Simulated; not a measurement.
# LuHfO2: a trial structure relaxed

Aim: relax a trial structure of LuHfO2 and see where it ends.

Program: an electronic-structure code. Level of theory: DFT PBE, scalar-relativistic, plane waves, PAW. These are calculated values, not measurements.

**1. The starting structure**

The structure is hexagonal, space group P6/mmm (No. 191). The conventional cell has a = 3.159 Å, b = 3.159 Å, c = 7.492 Å, α = 90.00°, β = 90.00°, γ = 120.00°. Around Lu (site symmetry 6/mmm) lie 6 O at 1.82 Å. Hf (site symmetry 6/mmm) is surrounded by 6 Hf at 3.16 Å. O (site symmetry -6m2) has 3 O at 1.82 Å and 3 Lu at 1.82 Å as nearest neighbours.

As a file:

```cif
data_structure
_symmetry_space_group_name_H-M 'P6/mmm'
_symmetry_Int_Tables_number 191
_cell_length_a 3.1591
_cell_length_b 3.1591
_cell_length_c 7.4917
_cell_angle_alpha 90.000
_cell_angle_beta 90.000
_cell_angle_gamma 120.000
_cell_volume 64.75
loop_
_atom_site_label
_atom_site_type_symbol
_atom_site_symmetry_multiplicity
_atom_site_Wyckoff_symbol
_atom_site_fract_x
_atom_site_fract_y
_atom_site_fract_z
_atom_site_occupancy
Lu1 Lu 1 b 0.00000 0.00000 0.50000 1
Hf1 Hf 1 a 0.00000 0.00000 0.00000 1
O1 O 2 d 0.33333 0.66667 0.50000 1
```

A structure generator made this guess: random cell by space group and Wyckoff sites (P6/mmm, No. 191). Its size is a rough estimate.

**2. The guess as it stands, on a coarse mesh**

input.yaml reads:

```yaml
crystal:
  lattice:
    - [3.15906716, 0.0, 0.0]
    - [-1.57953358, 2.73583241, 0.0]
    - [0.0, 0.0, 7.49166846]
  atoms:
    - { symbol: Lu, position: [0.0, 0.0, 0.5] }
    - { symbol: Hf, position: [0.0, 0.0, 0.0] }
    - { symbol: O, position: [0.33333333, 0.66666667, 0.5] }
    - { symbol: O, position: [0.66666667, 0.33333333, 0.5] }
basis:
  ecutwfc: 420
kpoints:
  mp_grid: { grid: [6, 6, 2] }
hamiltonian:
  xc: pbe
scf:
  occupations: { method: gaussian, width: 0.1 }
  lower_state_search: "off"
output:
  forces: true
  stress: true
  eigenvalues: true
```

On the command line:

```console
> dft run input.yaml --threads 1 --pin off --max-ram 2560MiB --backend cpu --events-out ev --progress --plain --runs-dir out
```

What it wrote, shortened:

```text
[...]
SCF converged after 15 iterations
Free energy (F): -31576.937640 eV
[...]
E sigma→0 (E₀):  -31576.918184 eV
Entropy (-TS):   -0.038912 eV (-9.728 meV/atom)
Fermi energy:    14.503305 eV
[...]
--- Forces (eV/Å), atoms counted from 1 ---
  atom   1  Lu     0.00000000     0.00000000     0.00000000
  atom   2  Hf     0.00000000     0.00000000     0.00000000
  atom   3  O      0.00000000    -0.00000000     0.00000000
  atom   4  O     -0.00000000     0.00000000    -0.00000000
[...]
--- Stress (GPa, compression-positive) ---
      133.750697      -0.000000      -0.000000
       -0.000000     133.750697      -0.000000
       -0.000000      -0.000000      -0.118208
  P = ⅓ Tr σ = 89.1277 GPa (891.277 kbar)
--- Band table (eV; the first three rows and the last of 14) ---
[...]
```

Run time: 2.9 s. Hardware: 1 thread of Intel Xeon at 2.60GHz (Ice Lake), shared host; peak memory 0.42 GiB.

From the probe: pressure 89.1 GPa, largest force 0.00 eV/Å, gap on this mesh none (metal). A guess like this is first relaxed loosely on the coarse mesh.

**3. A loose first relaxation**

input.yaml, as its differences from that of step 2:

```diff
@@ -23 +23,6 @@
   eigenvalues: true
+relax:
+  adjacent_minimum: "off"
+  f_tol: 0.04
+  max_steps: 70
+  cell: { stress_tol: 0.4 }
```

On the command line:

```console
> dft run input.yaml --threads 1 --pin off --max-ram 2560MiB --backend cpu --events-out ev --progress --plain --runs-dir out
```

What it wrote:

```text
Warning: RAYON_NUM_THREADS=1 ignored (pool sized by the plan → 1); use --threads N
Engine: dft, x86_64-unknown-linux-gnu
Pseudopotentials: kind: paw
Pseudopotential: Lu, paw, valence charge 25, recommended cutoff 420 eV (normal), Lu.paw
Pseudopotential: Hf, paw, valence charge 26, recommended cutoff 420 eV (normal), Hf.paw
Pseudopotential: O, paw, valence charge 6, recommended cutoff 420 eV (normal), O.paw
Functional definition: PBE
  parameter kappa = 0.804
  parameter beta = 0.06672455060314922
  exchange = pbe_x(kappa = kappa, mu = beta*pi^2/3)
  correlation = pbe_c(beta = beta)
Crystal: 4 atoms, lattice volume = 64.748 Å³
Basis set: ecut = 420 eV, 1261 PW (Γ), exchange–correlation on 48×48×108 points (8 copies of the dense FFT grid, shifted against one another)
Bands: 38, of which v1, the nominal top of the filled ones, is band 32 counted from 1 (31 counted from 0)
Symmetry: 24 space group operations
Space group: P6/mmm (ITA 191), of the structure as read, at distance tolerance 4.0e-5 Å
k-points: 14 of 72
Non-local potential: Lu, projectors of the file, l = 0: 3, l = 1: 2, l = 2: 2, l = 3: 3
Non-local potential: Hf, projectors of the file, l = 0: 3, l = 1: 2, l = 2: 2, l = 3: 3
Non-local potential: O, projectors of the file, l = 0: 2, l = 1: 2, l = 2: 1
PAW form: soft (Blöchl's): semilocal exchange-correlation on the pseudo side does not see the compensation charge
PAW one-centre angular grid: Lu, 590 points (default); XC on 64 Gauss nodes
PAW one-centre angular grid: Hf, 590 points (default); XC on 64 Gauss nodes
PAW one-centre angular grid: O, 110 points (default); XC on 64 Gauss nodes
Initial density: superposition of atomic densities (neutral atoms: chi_scale 0, normalization atom), corrected by the library's trained network
Initial wavefunctions: pseudopotential atomic-orbital guess
Functional: x = pbe(κ = 0.804, μ = 0.2195149727645171), c = pbe(β = 0.06672455060314922)
SCF iter   1: F=—  HF=-31578.334373 eV  |F-HF|=—  |Δ(HF+E_count)|=         —  Δρ=8.90e-2  dr2=2.58e1  ethr=1.77e-3  ⟨swp⟩=6.6  Hψ=2767  notcnv=0
preconditioner: auto → LDOS  [metal: Δε(μ)=0.020 eV  Ē_g=15.221 eV  σ=0.100 eV  W_gap=0.11  n_scr=24 (ndim 8)  ℏωp=35.4 eV  f_vac=0.059  D(μ)=3.57/eV (n_scr^D=36)  β→1.0]
SCF iter   2: F=—  HF=-31577.200237 eV  |F-HF|=—  |Δ(HF+E_count)|=    1.13e0  Δρ=4.81e-2  dr2=3.82e0  ethr=1.77e-3  ⟨swp⟩=3.7  Hψ=1161  notcnv=0  defer=23
SCF iter   3: F=—  HF=-31576.984121 eV  |F-HF|=—  |Δ(HF+E_count)|=   2.16e-1  Δρ=2.28e-2  dr2=9.86e-1  ethr=1.77e-3  ⟨swp⟩=3.0  Hψ=914  notcnv=0  defer=20
SCF iter   4: F=—  HF=-31576.985640 eV  |F-HF|=—  |Δ(HF+E_count)|=   1.52e-3  Δρ=2.20e-2  dr2=7.08e-1  ethr=1.57e-3  ⟨swp⟩=2.9  Hψ=934  notcnv=0  defer=20
SCF iter   5: F=—  HF=-31576.955794 eV  |F-HF|=—  |Δ(HF+E_count)|=   2.98e-2  Δρ=1.32e-2  dr2=3.04e-1  ethr=1.12e-3  ⟨swp⟩=1.7  Hψ=662  notcnv=0  defer=19
SCF iter   6: F=—  HF=-31576.940308 eV  |F-HF|=—  |Δ(HF+E_count)|=   1.55e-2  Δρ=3.99e-3  dr2=8.72e-3  ethr=4.83e-4  ⟨swp⟩=1.6  Hψ=522  notcnv=0  defer=19
SCF iter   7: F=—  HF=-31576.939372 eV  |F-HF|=—  |Δ(HF+E_count)|=   9.36e-4  Δρ=4.98e-3  dr2=8.39e-2  ethr=1.38e-5  ⟨swp⟩=2.9  Hψ=1097  notcnv=0  defer=19
SCF iter   8: F=—  HF=-31576.941086 eV  |F-HF|=—  |Δ(HF+E_count)|=   1.71e-3  Δρ=6.84e-3  dr2=1.41e-1  ethr=1.38e-5  ⟨swp⟩=2.0  Hψ=798  notcnv=0  defer=19
SCF iter   9: F=—  HF=-31576.937718 eV  |F-HF|=—  |Δ(HF+E_count)|=   3.37e-3  Δρ=1.29e-3  dr2=4.12e-3  ethr=1.38e-5  ⟨swp⟩=1.7  Hψ=553  notcnv=0  defer=19
SCF iter  10: F=—  HF=-31576.937628 eV  |F-HF|=—  |Δ(HF+E_count)|=   9.00e-5  Δρ=5.89e-4  dr2=8.66e-4  ethr=6.55e-6  ⟨swp⟩=1.1  Hψ=523  notcnv=0  defer=19
SCF iter  11: F=—  HF=-31576.937621 eV  |F-HF|=—  |Δ(HF+E_count)|=   6.88e-6  Δρ=1.85e-4  dr2=1.66e-5  ethr=1.37e-6  ⟨swp⟩=2.0  Hψ=630  notcnv=0  defer=19
SCF iter  12: F=—  HF=-31576.937642 eV  |F-HF|=—  |Δ(HF+E_count)|=   2.09e-5  Δρ=1.69e-4  dr2=1.39e-5  ethr=2.63e-8  ⟨swp⟩=2.2  Hψ=928  notcnv=0  defer=19
SCF iter  13: F=—  HF=-31576.937640 eV  |F-HF|=—  |Δ(HF+E_count)|=   1.66e-6  Δρ=5.16e-5  dr2=1.71e-6  ethr=2.21e-8  ⟨swp⟩=2.0  Hψ=762  notcnv=0  defer=19
SCF iter  14: F=—  HF=-31576.937640 eV  |F-HF|=—  |Δ(HF+E_count)|=   9.38e-8  Δρ=2.95e-5  dr2=2.85e-7  ethr=2.71e-9  ⟨swp⟩=2.0  Hψ=675  notcnv=0  defer=19
SCF iter  15: F=-31576.937640 eV  HF=-31576.937640 eV  |F-HF|=9.59e-8  |Δ(HF+E_count)|=   5.49e-8  Δρ=7.69e-6  dr2=9.69e-8  ethr=1.59e-10  ⟨swp⟩=12.5  Hψ=2909  notcnv=0
SCF 1 converged in 15 iterations: F = -31576.937640 eV  dr2 = 9.69e-8
relax step   1: F+E_penalty+E_count = -31576.93764010 eV  Δ(F+E_penalty+E_count) = +0.000e0 eV  max|allowed force component| = 9.714e-17 eV/Å  Δτ_max = 0.0000 Å  P = +89.128 GPa  Ω = 64.748 Å³  (15 SCF iters, dr2 threshold 1.00e-7 eV, accepted)
[... from here on, the SCF cycles and remarks between the steps are left out ...]
relax step   2: F+E_penalty+E_count = -31581.07217314 eV  Δ(F+E_penalty+E_count) = -4.135e0 eV  max|allowed force component| = 3.308e-16 eV/Å  Δτ_max = 0.0000 Å  P = +50.748 GPa  Ω = 71.209 Å³  energy of the carried Pulay correction = -2.038e-2 eV  (18 SCF iters, dr2 threshold 4.00e-7 eV, accepted)
relax step   3: F+E_penalty+E_count = -31583.40365362 eV  Δ(F+E_penalty+E_count) = -2.331e0 eV  max|allowed force component| = 2.267e-16 eV/Å  Δτ_max = 0.0000 Å  P = +24.942 GPa  Ω = 77.966 Å³  energy of the carried Pulay correction = -3.966e-2 eV  (20 SCF iters, dr2 threshold 4.00e-7 eV, accepted)
relax step   4: F+E_penalty+E_count = -31584.48364304 eV  Δ(F+E_penalty+E_count) = -1.080e0 eV  max|allowed force component| = 3.123e-17 eV/Å  Δτ_max = 0.0000 Å  P = +7.337 GPa  Ω = 83.638 Å³  energy of the carried Pulay correction = -5.417e-2 eV  (11 SCF iters, dr2 threshold 4.00e-7 eV, accepted)
relax step   5: F+E_penalty+E_count = -31584.71150242 eV  Δ(F+E_penalty+E_count) = -2.279e-1 eV  max|allowed force component| = 7.401e-17 eV/Å  Δτ_max = 0.0000 Å  P = +0.985 GPa  Ω = 83.184 Å³  energy of the carried Pulay correction = -5.211e-2 eV  (9 SCF iters, dr2 threshold 4.00e-7 eV, accepted)
relax step   6: F+E_penalty+E_count = -31584.73706685 eV  Δ(F+E_penalty+E_count) = -2.556e-2 eV  max|allowed force component| = 1.966e-17 eV/Å  Δτ_max = 0.0000 Å  P = +0.214 GPa  Ω = 80.848 Å³  energy of the carried Pulay correction = -4.543e-2 eV  (9 SCF iters, dr2 threshold 4.00e-7 eV, accepted)
relax step   7: F+E_penalty+E_count = -31584.73603746 eV  Δ(F+E_penalty+E_count) = +1.029e-3 eV  max|allowed force component| = 2.544e-17 eV/Å  Δτ_max = 0.0000 Å  P = +0.025 GPa  Ω = 81.468 Å³  energy of the carried Pulay correction = -4.717e-2 eV  (6 SCF iters, dr2 threshold 4.00e-7 eV, accepted)
relax step   8: F+E_penalty+E_count = -31585.06002056 eV  Δ(F+E_penalty+E_count) = -3.240e-1 eV  max|allowed force component| = 2.776e-17 eV/Å  Δτ_max = 0.0000 Å  P = +4.295 GPa  Ω = 81.468 Å³  stress off target by 6.19e0 GPa  SCF on the basis re-selected at this cell (its energy is not comparable with the rows above)  (11 SCF iters)
relax step   9: F+E_penalty+E_count = -31585.10966422 eV  Δ(F+E_penalty+E_count) = -4.964e-2 eV  max|allowed force component| = 4.626e-17 eV/Å  Δτ_max = 0.0000 Å  P = +0.918 GPa  Ω = 83.925 Å³  energy of the carried Pulay correction = -6.008e-3 eV  (9 SCF iters, dr2 threshold 4.00e-7 eV, accepted)
relax step  10: F+E_penalty+E_count = -31585.11001782 eV  Δ(F+E_penalty+E_count) = -3.536e-4 eV  max|allowed force component| = 6.245e-17 eV/Å  Δτ_max = 0.0000 Å  P = -0.063 GPa  Ω = 84.865 Å³  energy of the carried Pulay correction = -8.632e-3 eV  (9 SCF iters, dr2 threshold 4.00e-7 eV, accepted)
relax step  11: F+E_penalty+E_count = -31585.11931711 eV  Δ(F+E_penalty+E_count) = -9.299e-3 eV  max|allowed force component| = 7.517e-17 eV/Å  Δτ_max = 0.0000 Å  P = -0.025 GPa  Ω = 84.865 Å³  stress off target by 5.39e-2 GPa  SCF on the basis re-selected at this cell (its energy is not comparable with the rows above)  (8 SCF iters)
basis re-selected at this cell: Δ(F+E_penalty+E_count) = -9.299e-3 eV, ΔP = +0.038 GPa vs the last step (what re-selecting the basis moved, of the pressure what is left beyond the Pulay correction that the steps carried, after the strain that the cell walked since its last selection, with what the two solves' SCF thresholds leave and, on support functions, any second-order correction that the steps lacked; it is no measure of the basis error at this ecutwfc). The dense FFT grid was sized anew with the basis: this SCF ran on 27×27×48 points, the steps before it on 25×25×48, so part of this shift can come from that change (see relax.cell in the input reference). This SCF's stress stands 5.39e-2 GPa from its target on what of the cell is left free (relax.cell.stress_tol is 4.00e-1 GPa) and its largest allowed force component is 7.52e-17 eV/Å (relax.f_tol is 4.00e-2 eV/Å): within both
SCF converged after 8 iterations
Free energy (F): -31585.119317 eV
Harris-Foulkes:  -31585.119317 eV  (|F-HF|=3.53e-10)
Internal energy: -31585.069824 eV  (E = F + TS)
E sigma→0 (E₀):  -31585.094570 eV
Entropy (-TS):   -0.049493 eV (-12.373 meV/atom)
Fermi energy:    9.985134 eV
--- Per-component energies (eV) ---
  E_band       = -290.277876
  E_kinetic    = 1188.126979
  E_local      = -15019.919276  (includes V_loc(G=0)·N_el)
  E_nonlocal   = -577.749447
  E_hartree    = 6557.252396
  E_xc         = -662.576390
  E_vxc        = -708.279379  (∫ρ·V_xc dr)
  E_paw        = -14612.168281  (= ΣΔE_a)
  E_vpaw       = 1713.035740  (= ΣTr[D̂ρ^β])
  E_aug_tail   = 0.004693  (compensation charges beyond the density's cutoff)
  E_ewald      = -8458.040498
  E_smearing   = -0.049493  (= −TS)
  E_closure    = 0.000000  (closes the sum)
  Σ components = -31585.119317   (vs F -31585.119317, Δ=0.00e0)
--- Forces (eV/Å), atoms counted from 1 ---
  atom   1  Lu    -0.00000000    -0.00000000     0.00000000
  atom   2  Hf     0.00000000    -0.00000000     0.00000000
  atom   3  O      0.00000000     0.00000000     0.00000000
  atom   4  O     -0.00000000    -0.00000000    -0.00000000
  max |Σ_I F_I| component: 1.39e-17 eV/Å
--- Stress (GPa, compression-positive) ---
       -0.011299       0.000000       0.000000
        0.000000      -0.011299      -0.000000
        0.000000      -0.000000      -0.053875
  P = ⅓ Tr σ = -0.0255 GPa (-0.255 kbar)
--- Band table (eV; the first three rows and the last of 14) ---
  k-point 0: bands = ["-53.6448", "-44.4072", "-22.2214", "-22.1295", "-22.1295", "-15.4113", "-14.9992", "-14.9992", "-8.7327", "-5.4841", "-3.6351", "-3.6351", "-3.6168", "-3.6168", "-3.6123", "-3.6118", "-3.5987", "4.4458", "4.4458", "5.6223", "5.9510", "6.6239", "6.6239", "6.7201", "6.7201", "6.8242", "6.9287", "6.9700", "9.1293", "9.3584", "10.2490", "10.2490", "10.7368", "10.7368", "11.7542", "11.7542", "12.1849", "15.9074"]
[... 3 lines left out ...]
--- Relaxed structure (9 steps of the walk, 9 accepted, 2 SCFs on fresh bases) ---
  F+E_penalty+E_count = -31585.11931711 eV   max|allowed force component| = 7.517e-17 eV/Å   (the final SCF, on the basis selected at the relaxed cell)
  cell:  # Å, volume = 84.8650 Å³
    - [3.799664262018146, 2.1338432002698705e-33, -6.358794667970036e-18]
    - [-1.899832131009073, 3.2906057767595662, 3.1793973339850166e-18]
    - [-1.507976217960785e-17, -3.83270558310039e-33, 6.787462990810148]
  atoms:
    - { symbol: Lu, position: [-3.851859888774472e-34, 1.5674218106030664e-35, 0.49999999999999994] }
    - { symbol: Hf, position: [1.2268684416046138e-34, -1.0898622998871561e-34, 4.28460396743904e-36] }
    - { symbol: O, position: [0.3333333333333333, 0.6666666666666666, 0.49999999999999994] }
    - { symbol: O, position: [0.6666666666666666, 0.3333333333333333, 0.49999999999999994] }
```

Wall time 33 s (1 thread of Intel Xeon at 2.60GHz (Ice Lake), shared host); peak memory 0.48 GiB.

Step by step:

```
step  energy from step 1 (eV/cell)  largest force component (eV/Å)  pressure (GPa)  volume (Å³)
   1                        0.0000                          0.0000           89.13        64.75
   2                       -4.1345                          0.0000           50.75        71.21
   3                       -6.4660                          0.0000           24.94        77.97
   4                       -7.5460                          0.0000            7.34        83.64
   5                       -7.7739                          0.0000            0.99        83.18
   6                       -7.7994                          0.0000            0.21        80.85
   7                       -7.7984                          0.0000            0.03        81.47
   8                       -8.1224                          0.0000            4.30        81.47
   9                       -8.1720                          0.0000            0.92        83.93
  10                       -8.1724                          0.0000           -0.06        84.86
  11                       -8.1817                          0.0000           -0.03        84.86
```

Step 1 is the start. Steps 8, 11 each repeat the geometry before them on a plane-wave basis chosen anew, so the energy can jump there without any move. The walk judges its steps with a correction for the finite basis (Pulay term) that this column leaves out, so accepted steps can climb here and lower ones be refused.

|  | before | after | change |
| --- | --- | --- | --- |
| a (Å) | 3.159 | 3.800 | +20.3 % |
| b (Å) | 3.159 | 3.800 | +20.3 % |
| c (Å) | 7.492 | 6.787 | -9.4 % |
| volume (Å³/atom) | 16.19 | 21.22 | +31.1 % |
| shortest distance (Å) | 1.824 | 2.194 | +20.3 % |
| space group (0.01 Å) | P6/mmm | P6/mmm | same |

Forces and stress were held to the start's 24 operations: a distortion of lower symmetry was not tested.

**4. Coarse relaxation, continued**

The end of the coarse run is made exact in the group found at a tolerance of 0.06 Å and reduced to its primitive cell.

input.yaml reads:

```yaml
crystal:
  lattice:
    - [3.799664262, 0.0, 0.0]
    - [-1.899832131, 3.2906057768, 0.0]
    - [0.0, 0.0, 6.7874629908]
  atoms:
    - { symbol: Lu, position: [0.0, 0.0, 0.5] }
    - { symbol: Hf, position: [0.0, 0.0, 0.0] }
    - { symbol: O, position: [0.3333333333, 0.6666666667, 0.5] }
    - { symbol: O, position: [0.6666666667, 0.3333333333, 0.5] }
basis:
  ecutwfc: 420
kpoints:
  mp_grid: { grid: [6, 6, 4] }
hamiltonian:
  xc: pbe
scf:
  occupations: { method: gaussian, width: 0.1 }
  lower_state_search: "off"
output:
  forces: true
  stress: true
  eigenvalues: true
relax:
  adjacent_minimum: "off"
  f_tol: 0.04
  max_steps: 70
  cell: { stress_tol: 0.4 }
```

On the command line:

```console
> dft run input.yaml --threads 1 --pin off --max-ram 2560MiB --backend cpu --events-out ev --progress --plain --runs-dir out
```

What it wrote, shortened:

```text
[...]
relax step   4: F+E_penalty+E_count = -31585.18379663 eV  Δ(F+E_penalty+E_count) = +2.230e-3 eV  max|allowed force component| = 2.660e-17 eV/Å  Δτ_max = 0.0000 Å  P = +0.065 GPa  Ω = 83.027 Å³  stress off target by 7.49e-2 GPa  SCF on the basis re-selected at this cell (its energy is not [...]
SCF converged after 7 iterations
Free energy (F): -31585.183797 eV
[...]
E sigma→0 (E₀):  -31585.164176 eV
Entropy (-TS):   -0.039241 eV (-9.810 meV/atom)
Fermi energy:    10.304685 eV
[...]
--- Forces (eV/Å), atoms counted from 1 ---
  atom   1  Lu     0.00000000     0.00000000     0.00000000
  atom   2  Hf    -0.00000000    -0.00000000     0.00000000
  atom   3  O     -0.00000000     0.00000000    -0.00000000
  atom   4  O      0.00000000    -0.00000000     0.00000000
[...]
--- Stress (GPa, compression-positive) ---
        0.074946      -0.000000      -0.000000
       -0.000000       0.074946       0.000000
       -0.000000       0.000000       0.044548
  P = ⅓ Tr σ = 0.0648 GPa (0.648 kbar)
--- Band table (eV; the first three rows and the last of 21) ---
[...]
--- Relaxed structure (3 steps of the walk, 3 accepted, 1 SCFs on fresh bases) ---
  F+E_penalty+E_count = -31585.18379663 eV   max|allowed force component| = 2.660e-17 eV/Å   (the final SCF, on the basis selected at the relaxed cell)
  cell:  # Å, volume = 83.0269 Å³
    - [3.820560479094438, 2.2203167138919805e-34, 1.8865453981827626e-18]
    - [-1.910280239547219, 3.3087024315906293, -9.432726990913827e-19]
    - [3.369996975411798e-18, -2.776356419641883e-33, 6.568009997894779]
  atoms:
    - { symbol: Lu, position: [0.0, 3.536074369490188e-35, 0.5] }
    - { symbol: Hf, position: [4.014256322275645e-34, 8.901152723199433e-35, 0.0] }
    - { symbol: O, position: [0.33333333333333326, 0.6666666666666666, 0.5] }
    - { symbol: O, position: [0.6666666666666667, 0.33333333333333326, 0.5] }
```

It took 16 s on 1 thread of Intel Xeon at 2.60GHz (Ice Lake), shared host; peak memory 0.48 GiB.

[end of part 1 of 2]
